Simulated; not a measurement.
Debugging a geometry optimisation of AlBrH₂SSi, SMILES [Br][Al]1[SiH2][S]1 (unnamed code through its Python package).

`albrh2ssi.py`:
```python
'''Geometry optimisation of AlBrH2SSi.'''

import dft as az
from ase import Atoms
import numpy as np

atoms = Atoms(['Br', 'Al', 'Si', 'S', 'H', 'H'], positions=[
    [0.2059, -3.134, 1.532],
    [0.0366, -1.3313, -0.0682],
    [0.1418, 1.017, -0.169],
    [-1.2158, 0.0581, -1.3571],
    [1.2858, 1.5653, -0.9613],
    [-0.4122, 1.7609, 0.9774],
])
system = az.Crystal.molecule_from_ase(atoms)

model = (
    system.calculation()
    .basis(gaussian='def2-SVP')
    .functional('PBE0')
    .kpoints(2, 2, 2)
)
symbols = [site.symbol for site in system.cartesian_sites]
start = np.array([site.position_ang for site in system.cartesian_sites], dtype=float)
def progress(event):
    if event['event'] == 'relax_step':
        row = event['data']
        print(f'step {row["step"]:3d}  E = {row["lagrangian_ev"]:.6f} eV  max force {row["allowed_force_max_ev_ang"]:.4f} eV/A')


data = model.relax(force_tolerance=0.01, max_steps=30).session().plan().execute(on_event=progress).report
end = np.array(data['positions_ang'])

print(f'E = {data["free_energy_ev"]:.6f} eV = {data["free_energy_ev"] / 27.211386246:.7f} Ha')
print('converged:', data['converged'], ' doubts:', data['published_state_doubts'] or 'none')

print('final positions (A) and the move of each atom')
for symbol, xyz, old in zip(symbols, end, start):
    print(f'{symbol:2s} {xyz[0]:10.5f} {xyz[1]:10.5f} {xyz[2]:10.5f}   {np.linalg.norm(xyz - old):7.4f}')

charges = data['charge_distribution']
dipole = np.array(charges['dipole_moment_e_ang']) * 4.803205
print('dipole (D): {:.3f} {:.3f} {:.3f}, length {:.3f}'.format(*dipole, np.linalg.norm(dipole)))
print('atom  Mulliken   Lowdin')
for symbol, m, l in zip(symbols, charges['mulliken_charges_e'], charges['lowdin_charges_e']):
    print(f'{symbol:4s} {m:9.3f} {l:8.3f}')
```

```console
$ python albrh2ssi.py
Traceback (most recent call last):
  File "albrh2ssi.py", line 31, in <module>
    data = model.relax(force_tolerance=0.01, max_steps=30).session().plan().execute(on_event=progress).report
           ~~~~~~~~~~~~~~~~~~~~~~~~~~~~~~~~~~~~~~~~~~~~~~~~~~~~~~~^^
  ...
dft.RefusalError: invalid value for `basis.gaussian`: such a run doesn't read kpoints; remove what it names
```
(Library frames cut from the traceback.)

Why does it end like this?

The fault: a molecule in a Gaussian basis takes no k-points. The cap on steps that the faulty run carried goes too. Mended:

`albrh2ssi.py`:
```python
'''Geometry optimisation of AlBrH2SSi.'''

import dft as az
from ase import Atoms
import numpy as np

atoms = Atoms(['Br', 'Al', 'Si', 'S', 'H', 'H'], positions=[
    [0.2059, -3.134, 1.532],
    [0.0366, -1.3313, -0.0682],
    [0.1418, 1.017, -0.169],
    [-1.2158, 0.0581, -1.3571],
    [1.2858, 1.5653, -0.9613],
    [-0.4122, 1.7609, 0.9774],
])
system = az.Crystal.molecule_from_ase(atoms)

model = (
    system.calculation()
    .basis(gaussian='def2-SVP')
    .functional('PBE0')
)
symbols = [site.symbol for site in system.cartesian_sites]
start = np.array([site.position_ang for site in system.cartesian_sites], dtype=float)
def progress(event):
    if event['event'] == 'relax_step':
        row = event['data']
        print(f'step {row["step"]:3d}  E = {row["lagrangian_ev"]:.6f} eV  max force {row["allowed_force_max_ev_ang"]:.4f} eV/A')


data = model.relax(force_tolerance=0.01).session().plan().execute(on_event=progress).report
end = np.array(data['positions_ang'])

print(f'E = {data["free_energy_ev"]:.6f} eV = {data["free_energy_ev"] / 27.211386246:.7f} Ha')
print('converged:', data['converged'], ' doubts:', data['published_state_doubts'] or 'none')

print('final positions (A) and the move of each atom')
for symbol, xyz, old in zip(symbols, end, start):
    print(f'{symbol:2s} {xyz[0]:10.5f} {xyz[1]:10.5f} {xyz[2]:10.5f}   {np.linalg.norm(xyz - old):7.4f}')

charges = data['charge_distribution']
dipole = np.array(charges['dipole_moment_e_ang']) * 4.803205
print('dipole (D): {:.3f} {:.3f} {:.3f}, length {:.3f}'.format(*dipole, np.linalg.norm(dipole)))
print('atom  Mulliken   Lowdin')
for symbol, m, l in zip(symbols, charges['mulliken_charges_e'], charges['lowdin_charges_e']):
    print(f'{symbol:4s} {m:9.3f} {l:8.3f}')
```

After the fix:

Output of `python albrh2ssi.py`:
```text
step   1  E = -95355.938209 eV  max force 2.5027 eV/A
step   2  E = -95356.680020 eV  max force 0.7008 eV/A
step   3  E = -95356.821879 eV  max force 0.4251 eV/A
step   4  E = -95356.865429 eV  max force 0.3940 eV/A
step   5  E = -95356.862273 eV  max force 0.2651 eV/A
step   6  E = -95356.869936 eV  max force 0.0312 eV/A
step   7  E = -95356.870046 eV  max force 0.0131 eV/A
step   8  E = -95356.870060 eV  max force 0.0072 eV/A
E = -95356.870086 eV = -3504.3003405 Ha
converged: True  doubts: none
final positions (A) and the move of each atom
Br    0.16712   -3.32069    1.12280    0.4514
Al   -0.03154   -1.24673    0.31322    0.3966
Si    0.24285    1.01985   -0.06659    0.1439
S    -1.21575   -0.23780   -1.19544    0.3372
H     1.29394    1.61766   -0.94281    0.0561
H    -0.41453    2.10371    0.72261    0.4271
dipole (D): 1.083 0.146 1.067, length 1.527
atom  Mulliken   Lowdin
Br      -0.263    0.128
Al       0.609   -0.216
Si       0.087    0.124
S       -0.370    0.085
H       -0.031   -0.060
H       -0.031   -0.060
```

Reading the output:
- Total energies depend on the basis set; only differences at equal settings carry meaning.
- The end point is the stationary point reached from this start; no frequency run checks that it is a minimum, and the basis set is modest.
- The Löwdin charges here are taken after orthogonalising the functions within each atom; they differ from plain Löwdin charges, and their signs can be unphysical.
- Finished in 46 s on 1 thread of Intel(R) Xeon(R) Platinum 8259CL CPU @ 2.50GHz (Skylake/Cascade Lake) (shared host), peak memory 0.3 GiB.

(Lines on the test bed's own set-up are left out of the output.)
